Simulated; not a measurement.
# MnFePt2: from a guess to a relaxed structure, part 3 of 3

The task: take a trial cell of MnFePt2 to zero force and stress.

DFT PBE, scalar-relativistic, plane waves, PAW. The steps go on from the part before.

### 4 Final relaxation

The end of the coarse run is made exact in the group found at a tolerance of 0.06 Å and reduced to its primitive cell.

Contents of input.yaml:

```yaml
crystal:
  lattice:
    - [-1.351982706, 2.4303952418, 4.7501859876]
    - [1.351982706, -2.4303952418, 4.7501859876]
    - [1.351982706, 2.4303952418, -4.7501859876]
  atoms:
    - { symbol: Mn, position: [0.5, 0.0, 0.5], spin: 3.64 }
    - { symbol: Fe, position: [0.0, 0.0, 0.0], spin: 3.0 }
    - { symbol: Pt, position: [0.7386939907, 0.7386939907, 0.0], spin: 0.18 }
    - { symbol: Pt, position: [0.2613060093, 0.2613060093, 0.0], spin: 0.18 }
basis:
  ecutwfc: 420
kpoints:
  mp_grid: { grid: [20, 20, 20] }
hamiltonian:
  xc: pbe
scf:
  occupations: { method: gaussian, width: 0.1 }
output:
  forces: true
  stress: true
  eigenvalues: true
  populations: true
magnetization:
  spin_polarized: true
relax:
  adjacent_minimum: "off"
  f_tol: 0.01
  max_steps: 80
  cell: { stress_tol: 0.05 }
```

Command:

```sh
$ dft run input.yaml --threads 4 --pin off --max-ram 8192MiB --backend cpu --events-out ev --progress --plain --runs-dir out
```

Standard output:

```text
Warning: RAYON_NUM_THREADS=4 ignored (pool sized by the plan → 4); use --threads N
basis.fft_grid_basis auto: the FFT boxes are laid along the combinations [[1, 0, 1], [0, 1, 1], [0, 0, 1]] of the cell's own vectors, 4.861, 2.704 and 5.504 Å long. The dense box has 36×20×40 points. Along the cell's own vectors, as sized, it would have 40×40×40, 2.22 times as many. Of the 8 symmetry operations that the crystal satisfies within crystal.symmetry.tolerance (time reversal apart; of a slab, those that keep its plane) the dense box along the cell's own vectors carries 8, and the one as laid loses 6 of those. basis.fft_grid_basis: typed keeps the cell's own vectors: state it where this run's energies or levels are differenced outside the engine with another run's, or held beside a run that keeps those vectors.
Engine: dft, aarch64-unknown-linux-gnu
Pseudopotentials: kind: paw
Pseudopotential: Mn, paw, valence charge 15, recommended cutoff 420 eV (normal), Mn.paw
Pseudopotential: Fe, paw, valence charge 16, recommended cutoff 420 eV (normal), Fe.paw
Pseudopotential: Pt, paw, valence charge 18, recommended cutoff 420 eV (normal), Pt.paw
Functional definition: PBE
  parameter kappa = 0.804
  parameter beta = 0.06672455060314922
  exchange = pbe_x(kappa = kappa, mu = beta*pi^2/3)
  correlation = pbe_c(beta = beta)
Crystal: 4 atoms, lattice volume = 62.434 Å³
Basis set: ecut = 420 eV, 1223 PW (Γ), FFT grids on a1+a3, a2+a3, a3, exchange–correlation on 72×40×80 points (8 copies of the dense FFT grid, shifted against one another)
Bands: 45, of which v1, the nominal top of the filled ones, is band 34 counted from 1 (33 counted from 0)
Symmetry: 8 space group operations
Space group: Immm (ITA 71), of the structure as read, at distance tolerance 4.0e-5 Å
Magnetic group: BNS 71.533 (UNI 631), of the structure as read, at distance tolerance 4.0e-5 Å
k-points: 1166 of 8000
Non-local potential: Mn, projectors of the file, l = 0: 3, l = 1: 2, l = 2: 3, l = 3: 1
Non-local potential: Fe, projectors of the file, l = 0: 3, l = 1: 2, l = 2: 3, l = 3: 1
Non-local potential: Pt, projectors of the file, l = 0: 3, l = 1: 2, l = 2: 2, l = 3: 1
PAW form: soft (Blöchl's): semilocal exchange-correlation on the pseudo side does not see the compensation charge
PAW one-centre angular grid: Mn, 590 points (default); XC on 64 Gauss nodes
PAW one-centre angular grid: Fe, 590 points (default); XC on 64 Gauss nodes
PAW one-centre angular grid: Pt, 590 points (default); XC on 64 Gauss nodes
Initial density: superposition of atomic densities (chi_scale 0.1, normalization cell, long waves kept (reshape's long-wave potential 0.01 eV rms))
Starting moments: Σ|m| = 7 μB on 4 of 4 sites
Initial wavefunctions: pseudopotential atomic-orbital guess
Functional: x = pbe(κ = 0.804, μ = 0.2195149727645171), c = pbe(β = 0.06672455060314922)
SCF iter   1: F=—  HF=-33424.060565 eV  |F-HF|=—  |Δ(HF+E_count)|=         —  Δρ=7.37e-2 (↑6.78e-2 ↓7.37e-2)  dr2=2.02e1  dr2_m=2.33e-1  M=6.766 μB ∫|m|=6.815 μB  β_m=0.30  ethr=3.10e-3  ⟨swp⟩=5.6  Hψ=338639  notcnv=0  defer=1475
Mixer restart at iter 1: flushing history
preconditioner: auto → Kerker (q_TF=auto, 2.761 Å⁻¹)  [metal: Δε(μ)=0.000 eV  Ē_g=7.813 eV  σ=0.100 eV  W_gap=0.00  n_scr=22 (ndim 8)  ℏωp=27.8 eV  f_vac=0.000  D(μ)=4.14/eV (n_scr^D=38)]
spin=Collinear: Kerker preconditioning applied to the charge; magnetization (m = ρ↑ − ρ↓) channel mixes plain (no charge-response kernel on spin).
SCF iter   2: F=—  HF=-33424.321390 eV  |F-HF|=—  |Δ(HF+E_count)|=   2.61e-1  Δρ=4.72e-2 (↑3.83e-2 ↓4.72e-2)  dr2=9.44e0  dr2_m=1.28e-1  M=6.705 μB ∫|m|=6.770 μB  β_m=0.50  ethr=3.10e-3  ⟨swp⟩=3.0  Hψ=187253  notcnv=0  defer=8530
SCF iter   3: F=—  HF=-33424.250001 eV  |F-HF|=—  |Δ(HF+E_count)|=   7.14e-2  Δρ=1.67e-2 (↑1.38e-2 ↓1.67e-2)  dr2=1.54e0  dr2_m=1.09e-2  M=6.643 μB ∫|m|=6.740 μB  β_m=0.52  ethr=3.10e-3  ⟨swp⟩=2.9  Hψ=193646  notcnv=0  defer=8378
SCF iter   4: F=—  HF=-33423.915952 eV  |F-HF|=—  |Δ(HF+E_count)|=   3.34e-1  Δρ=1.06e-2 (↑1.06e-2 ↓1.04e-2)  dr2=2.58e-1  dr2_m=2.95e-3  M=6.620 μB ∫|m|=6.728 μB  β_m=0.72  ethr=2.29e-3  ⟨swp⟩=2.1  Hψ=141415  notcnv=0  defer=7963
SCF iter   5: F=—  HF=-33424.080257 eV  |F-HF|=—  |Δ(HF+E_count)|=         —  Δρ=9.22e-3 (↑5.44e-3 ↓9.22e-3)  dr2=8.26e-2  dr2_m=1.05e-2  M=6.687 μB ∫|m|=6.790 μB  β_m=0.72  ethr=3.85e-4  ⟨swp⟩=2.0  Hψ=175526  notcnv=0  defer=7940
Mixer restart at iter 5: flushing history
SCF iter   6: F=—  HF=-33424.118505 eV  |F-HF|=—  |Δ(HF+E_count)|=   3.82e-2  Δρ=8.68e-3 (↑8.68e-3 ↓5.18e-3)  dr2=1.14e-2  dr2_m=2.45e-2  M=6.802 μB ∫|m|=6.904 μB  β_m=0.75  ethr=1.23e-4  ⟨swp⟩=2.0  Hψ=182335  notcnv=0  defer=7966
SCF iter   7: F=—  HF=-33424.109916 eV  |F-HF|=—  |Δ(HF+E_count)|=   8.59e-3  Δρ=2.76e-3 (↑2.32e-3 ↓2.76e-3)  dr2=1.61e-2  dr2_m=6.33e-4  M=6.765 μB ∫|m|=6.868 μB  β_m=0.76  ethr=1.70e-5  ⟨swp⟩=2.0  Hψ=201434  notcnv=0  defer=7982
SCF iter   8: F=—  HF=-33424.107974 eV  |F-HF|=—  |Δ(HF+E_count)|=   1.94e-3  Δρ=8.02e-4 (↑8.02e-4 ↓6.71e-4)  dr2=7.13e-4  dr2_m=3.83e-5  M=6.802 μB ∫|m|=6.906 μB  β_m=0.88  ethr=1.70e-5  ⟨swp⟩=2.2  Hψ=171928  notcnv=0  defer=7978
SCF iter   9: F=—  HF=-33424.108865 eV  |F-HF|=—  |Δ(HF+E_count)|=   8.91e-4  Δρ=8.46e-4 (↑8.46e-4 ↓6.61e-4)  dr2=1.01e-3  dr2_m=2.91e-5  M=6.799 μB ∫|m|=6.903 μB  β_m=0.88  ethr=1.06e-6  ⟨swp⟩=2.0  Hψ=171382  notcnv=0  defer=7971
SCF iter  10: F=—  HF=-33424.108905 eV  |F-HF|=—  |Δ(HF+E_count)|=   4.05e-5  Δρ=3.84e-4 (↑3.84e-4 ↓1.86e-4)  dr2=1.56e-4  dr2_m=1.50e-5  M=6.796 μB ∫|m|=6.900 μB  β_m=0.94  ethr=1.06e-6  ⟨swp⟩=2.0  Hψ=128329  notcnv=0  defer=7972
SCF iter  11: F=—  HF=-33424.108893 eV  |F-HF|=—  |Δ(HF+E_count)|=   1.25e-5  Δρ=4.43e-5 (↑4.43e-5 ↓4.02e-5)  dr2=3.33e-6  dr2_m=3.39e-7  M=6.794 μB ∫|m|=6.898 μB  β_m=0.97  ethr=2.33e-7  ⟨swp⟩=1.8  Hψ=123072  notcnv=0  defer=7971
SCF iter  12: F=—  HF=-33431.312217 eV  |F-HF|=—  |Δ(HF+E_count)|=         —  Δρ=2.79e-1 (↑2.79e-1 ↓2.65e-1)  dr2=1.33e-1  dr2_m=4.23e1  M=1.177 μB ∫|m|=6.177 μB  β_m=1.00  ethr=4.97e-9  ⟨swp⟩=2.1  Hψ=129422  notcnv=0  defer=7969
Mixer restart at iter 12: flushing history
SCF iter  13: F=—  HF=-33424.434826 eV  |F-HF|=—  |Δ(HF+E_count)|=    6.88e0  Δρ=3.84e-2 (↑4.11e-3 ↓3.84e-2)  dr2=5.84e-1  dr2_m=2.35e-1  M=1.087 μB ∫|m|=6.507 μB  β_m=0.97  ethr=7.46e-5  ⟨swp⟩=3.2  Hψ=246498  notcnv=0  defer=7974
SCF iter  14: F=—  HF=-33424.560370 eV  |F-HF|=—  |Δ(HF+E_count)|=   1.26e-1  Δρ=3.31e-2 (↑3.31e-2 ↓2.92e-2)  dr2=1.71e0  dr2_m=1.42e-2  M=0.863 μB ∫|m|=6.555 μB  β_m=0.74  ethr=7.46e-5  ⟨swp⟩=3.4  Hψ=263003  notcnv=0  defer=8353
SCF iter  15: F=—  HF=-33424.290694 eV  |F-HF|=—  |Δ(HF+E_count)|=   2.70e-1  Δρ=9.11e-3 (↑4.07e-3 ↓9.11e-3)  dr2=1.38e-2  dr2_m=2.36e-2  M=0.962 μB ∫|m|=6.582 μB  β_m=0.87  ethr=7.46e-5  ⟨swp⟩=3.5  Hψ=243919  notcnv=0  defer=9255
SCF iter  16: F=—  HF=-33424.284011 eV  |F-HF|=—  |Δ(HF+E_count)|=   6.68e-3  Δρ=1.87e-3 (↑1.49e-3 ↓1.87e-3)  dr2=8.75e-3  dr2_m=1.31e-4  M=0.906 μB ∫|m|=6.600 μB  β_m=0.91  ethr=2.05e-5  ⟨swp⟩=2.0  Hψ=194310  notcnv=0  defer=9110
SCF iter  17: F=—  HF=-33424.284750 eV  |F-HF|=—  |Δ(HF+E_count)|=   7.40e-4  Δρ=2.47e-3 (↑2.47e-3 ↓8.53e-4)  dr2=1.64e-3  dr2_m=1.25e-3  M=0.896 μB ∫|m|=6.572 μB  β_m=0.77  ethr=1.31e-5  ⟨swp⟩=2.0  Hψ=169347  notcnv=0  defer=9133
SCF iter  18: F=—  HF=-33424.283959 eV  |F-HF|=—  |Δ(HF+E_count)|=   7.91e-4  Δρ=7.02e-4 (↑7.02e-4 ↓4.63e-4)  dr2=6.93e-4  dr2_m=2.28e-5  M=0.907 μB ∫|m|=6.572 μB  β_m=0.88  ethr=2.45e-6  ⟨swp⟩=2.0  Hψ=160206  notcnv=0  defer=9113
SCF iter  19: F=—  HF=-33424.284057 eV  |F-HF|=—  |Δ(HF+E_count)|=   9.74e-5  Δρ=1.98e-4 (↑1.98e-4 ↓8.09e-5)  dr2=3.55e-5  dr2_m=2.76e-6  M=0.909 μB ∫|m|=6.575 μB  β_m=0.94  ethr=1.03e-6  ⟨swp⟩=2.0  Hψ=120881  notcnv=0  defer=9113
SCF iter  20: F=—  HF=-33424.284058 eV  |F-HF|=—  |Δ(HF+E_count)|=   1.32e-6  Δρ=6.44e-5 (↑6.44e-5 ↓3.06e-5)  dr2=5.41e-6  dr2_m=4.21e-7  M=0.909 μB ∫|m|=6.575 μB  β_m=0.97  ethr=5.30e-8  ⟨swp⟩=2.1  Hψ=168418  notcnv=0  defer=9113
SCF iter  21: F=—  HF=-33424.284058 eV  |F-HF|=—  |Δ(HF+E_count)|=   1.78e-7  Δρ=6.48e-6 (↑6.32e-6 ↓6.48e-6)  dr2=1.38e-7  dr2_m=8.72e-10  M=0.909 μB ∫|m|=6.575 μB  β_m=0.99  ethr=8.08e-9  ⟨swp⟩=1.9  Hψ=116801  notcnv=0  defer=9113
SCF iter  22: F=—  HF=-33424.284058 eV  |F-HF|=—  |Δ(HF+E_count)|=   9.85e-9  Δρ=9.28e-6 (↑9.28e-6 ↓4.06e-6)  dr2=9.12e-8  dr2_m=1.05e-8  M=0.909 μB ∫|m|=6.575 μB  β_m=0.99  ethr=2.05e-10  ⟨swp⟩=2.0  Hψ=130068  notcnv=0  defer=9113
SCF iter  23: F=—  HF=-33424.284058 eV  |F-HF|=—  |Δ(HF+E_count)|=   1.13e-8  Δρ=4.58e-6 (↑4.58e-6 ↓2.11e-6)  dr2=2.67e-8  dr2_m=1.13e-9  M=0.909 μB ∫|m|=6.575 μB  β_m=1.00  ethr=1.36e-10  ⟨swp⟩=1.7  Hψ=109038  notcnv=0  defer=9113
SCF iter  24: F=-33424.284058 eV  HF=-33424.284058 eV  |F-HF|=4.41e-9  |Δ(HF+E_count)|=   1.67e-9  Δρ=1.36e-6 (↑9.00e-7 ↓1.36e-6)  dr2=4.69e-9  dr2_m=4.60e-11  M=0.909 μB ∫|m|=6.575 μB  ethr=3.99e-11  ⟨swp⟩=8.4  Hψ=427054  notcnv=0
SCF 1 converged in 24 iterations: F = -33424.284058 eV  dr2 = 4.69e-9
relax step   1: F+E_penalty+E_count = -33424.28405794 eV  Δ(F+E_penalty+E_count) = +0.000e0 eV  max|allowed force component| = 6.010e-2 eV/Å  Δτ_max = 0.0000 Å  P = -0.995 GPa  Ω = 62.434 Å³  (24 SCF iters, dr2 threshold 1.00e-7 eV, accepted)
[... 21 lines left out ...]
relax step   2: F+E_penalty+E_count = -33424.28668719 eV  Δ(F+E_penalty+E_count) = -2.629e-3 eV  max|allowed force component| = 2.400e-2 eV/Å  Δτ_max = 0.0061 Å  P = +0.200 GPa  Ω = 61.902 Å³  energy of the carried Pulay correction = +2.359e-4 eV  (11 SCF iters, dr2 threshold 4.00e-7 eV, accepted)
[... 14 lines left out ...]
relax step   3: F+E_penalty+E_count = -33424.28693440 eV  Δ(F+E_penalty+E_count) = -2.472e-4 eV  max|allowed force component| = 8.781e-3 eV/Å  Δτ_max = 0.0023 Å  P = +0.046 GPa  Ω = 61.948 Å³  energy of the carried Pulay correction = +2.153e-4 eV  (9 SCF iters, dr2 threshold 3.87e-7 eV, accepted)
[... 13 lines left out ...]
relax step   4: F+E_penalty+E_count = -33424.28694410 eV  Δ(F+E_penalty+E_count) = -9.700e-6 eV  max|allowed force component| = 1.108e-3 eV/Å  Δτ_max = 0.0010 Å  P = +0.002 GPa  Ω = 61.961 Å³  energy of the carried Pulay correction = +2.093e-4 eV  (8 SCF iters, dr2 threshold 2.91e-8 eV, accepted)
[... 26 lines left out ...]
relax step   5: F+E_penalty+E_count = -33424.28673627 eV  Δ(F+E_penalty+E_count) = +2.078e-4 eV  max|allowed force component| = 1.121e-3 eV/Å  Δτ_max = 0.0000 Å  P = +0.004 GPa  Ω = 61.961 Å³  stress off target by 7.87e-3 GPa  SCF on the basis re-selected at this cell (its energy is not comparable with the rows above)  (20 SCF iters)
basis re-selected at this cell: Δ(F+E_penalty+E_count) = +2.078e-4 eV, ΔP = +0.002 GPa vs the last step (what re-selecting the basis moved, of the pressure what is left beyond the Pulay correction that the steps carried, after the strain that the cell walked since its last selection, with what the two solves' SCF thresholds leave and, on support functions, any second-order correction that the steps lacked; it is no measure of the basis error at this ecutwfc). This SCF's stress stands 7.87e-3 GPa from its target on what of the cell is left free (relax.cell.stress_tol is 5.00e-2 GPa) and its largest allowed force component is 1.12e-3 eV/Å (relax.f_tol is 1.00e-2 eV/Å): within both
SCF converged after 20 iterations
Magnetization: 0.8916 μB (33.9458 up, 33.0542 down)
Absolute magnetization: 6.5286 μB (∫|ρ↑−ρ↓|, with the PAW one-centre terms)
Spin contamination: 2.8513 ħ² per cell (⟨S²⟩ above its minimum at these occupations)
Per-site moments (μB) at R_I (Å): [(3.2378888330631104, 0.996698383180798), (-2.623928440054017, 0.996698383180798), (0.05176341897920982, 1.0260298245229948), (0.051763418979209885, 1.0260298245229948)]
Free energy (F): -33424.286736 eV
Harris-Foulkes:  -33424.286736 eV  (|F-HF|=2.18e-11)
Internal energy: -33424.265989 eV  (E = F + TS)
E sigma→0 (E₀):  -33424.276363 eV
Entropy (-TS):   -0.020747 eV (-5.187 meV/atom)
Fermi energy:    18.132406 eV
--- Per-component energies (eV) ---
  E_band       = -867.030554
  E_kinetic    = 1924.674256
  E_local      = -7616.070894  (includes V_loc(G=0)·N_el)
  E_nonlocal   = 869.243139
  E_hartree    = 3019.413452
  E_xc         = -752.183033
  E_vxc        = -898.909201  (∫ρ·V_xc dr)
  E_paw        = -21580.474719  (= ΣΔE_a)
  E_vpaw       = -1184.796101  (= ΣTr[D̂ρ^β])
  E_aug_tail   = 0.001308  (compensation charges beyond the density's cutoff)
  E_ewald      = -9288.869497
  E_smearing   = -0.020747  (= −TS)
  E_closure    = 0.000000  (closes the sum)
  Σ components = -33424.286736   (vs F -33424.286736, Δ=0.00e0)
--- Forces (eV/Å), atoms counted from 1 ---
  atom   1  Mn     0.00000000     0.00000000     0.00000000
  atom   2  Fe     0.00000000     0.00000000    -0.00000000
  atom   3  Pt     0.00000000     0.00000000    -0.00112083
  atom   4  Pt     0.00000000     0.00000000     0.00112083
  max |Σ_I F_I| component: 2.17e-19 eV/Å
--- Stress (GPa, compression-positive) ---
       -0.002905       0.000000       0.000000
        0.000000       0.007872       0.000000
        0.000000       0.000000       0.006063
  P = ⅓ Tr σ = 0.0037 GPa (0.037 kbar)
--- Band table (eV; the first three rows and the last of 2332) ---
  k-point 0 ↑: bands = ["-80.4128", "-80.3914", "-67.6798", "-62.9097", "-34.7876", "-34.6701", "-34.5919", "-34.5431", "-34.4639", "-34.4361", "-33.9316", "-33.7598", "-33.6416", "-31.7048", "-31.6775", "-31.4825", "9.1164", "11.7694", "12.0734", "13.0074", "13.9601", "14.5819", "14.6676", "14.9949", "15.0012", "15.0408", "15.6550", "16.2224", "16.2921", "16.3474", "16.3766", "16.9295", "17.2660", "17.6020", "18.2911", "18.7124", "19.1912", "19.3540", "20.8143", "20.9405", "22.5795", "22.7826", "23.0208", "33.3274", "33.3424"]
[... 3 lines left out ...]
--- Relaxed structure (4 steps of the walk, 4 accepted, 1 SCFs on fresh bases) ---
  F+E_penalty+E_count = -33424.28673627 eV   max|allowed force component| = 1.121e-3 eV/Å   (the final SCF, on the basis selected at the relaxed cell)
  cell:  # Å, volume = 61.9614 Å³
    - [-1.3520536877068414, 2.4162385046807224, 4.741631096897219]
    - [1.3520536877068414, -2.4162385046807224, 4.741631096897219]
    - [1.3520536877068414, 2.4162385046807224, -4.741631096897219]
  atoms:
    - { symbol: Mn, position: [0.5, -4.5648830395935316e-20, 0.5] }
    - { symbol: Fe, position: [-4.5648830395935316e-20, -4.5648830395935316e-20, 2.3215865415240547e-37] }
    - { symbol: Pt, position: [0.7377120891190483, 0.7377120891190483, -6.964759624572164e-37] }
    - { symbol: Pt, position: [0.2622879108809517, 0.2622879108809517, 2.3215865415240547e-37] }
--- Löwdin populations: 4 sites ---
  site symbol       q [e]    m [muB]
     0     Mn     14.5911     3.5637
     1     Fe     15.6779    -2.7697
     2     Pt     18.0304     0.0367
     3     Pt     18.0304     0.0367
  spilling = 0.010003 (of n_electrons = 67.000000)
```

It took 12 min on 4 threads of Arm Neoverse V2, shared host; peak memory 5.8 GiB.

The steps of the relaxation:

| step | energy from step 1 (eV/cell) | largest force component (eV/Å) | pressure (GPa) | volume (Å³) |
| --- | --- | --- | --- | --- |
| 1 | 0.0000 | 0.0601 | -1.00 | 62.43 |
| 2 | -0.0026 | 0.0240 | 0.20 | 61.90 |
| 3 | -0.0029 | 0.0088 | 0.05 | 61.95 |
| 4 | -0.0029 | 0.0011 | 0.00 | 61.96 |
| 5 | -0.0027 | 0.0011 | 0.00 | 61.96 |

Step 1 is the start. Step 5 repeats the geometry before it on a plane-wave basis chosen anew for that cell, so its energy need not be comparable with the rows above.

Lengths and angles in the start's conventional setting:

|  | before | after | change |
| --- | --- | --- | --- |
| a (Å) | 2.704 | 2.704 | 0.0 % |
| b (Å) | 4.861 | 4.832 | -0.6 % |
| c (Å) | 9.500 | 9.483 | -0.2 % |
| volume (Å³/atom) | 15.61 | 15.49 | -0.8 % |
| shortest distance (Å) | 2.430 | 2.416 | -0.6 % |
| space group (0.01 Å) | Immm | Immm | same |

The run keeps the 8 symmetry operations of the start, so it could not have lowered the symmetry.

Site by site:

```tsv
atom	moment in the atom's sphere (μB)	Löwdin electrons
Mn1	3.24	14.59
Fe2	-2.62	15.68
Pt3	0.05	18.03
Pt4	0.05	18.03
```

The Löwdin counts miss 0.67 of the 67 electrons, which the atomic orbitals do not span, so they are no charges.

### 5 Outcome

What follows sums up all 3 parts. Changes of volume or cell count from the first structure of part 1.

```
                              quantity                                                                      value
symmetry at the end (tolerance 0.05 Å)                                                  space group Immm (No. 71)
                     conventional cell  a = 2.704 Å, b = 4.832 Å, c = 9.483 Å, α = 90.00°, β = 90.00°, γ = 90.00°
                                volume                                                              15.49 Å³/atom
              energy over the elements                                                              +0.28 eV/atom
                       gap on the mesh                                                               none (metal)
                          total moment                                                               0.89 μB/cell
```

In words: The space group Immm (No. 71) is kept, and the volume per atom shrinks by 1.7 % from the first guess. The formation energy is positive, so the separate elements lie lower. No finished test with a distortion of lower symmetry is shown, so the end may be a saddle point. The runs treat Pt without spin-orbit coupling. Where forces pass 15 eV/Å atoms stand far too close, the PAW spheres overlap strongly and those numbers are rough. 
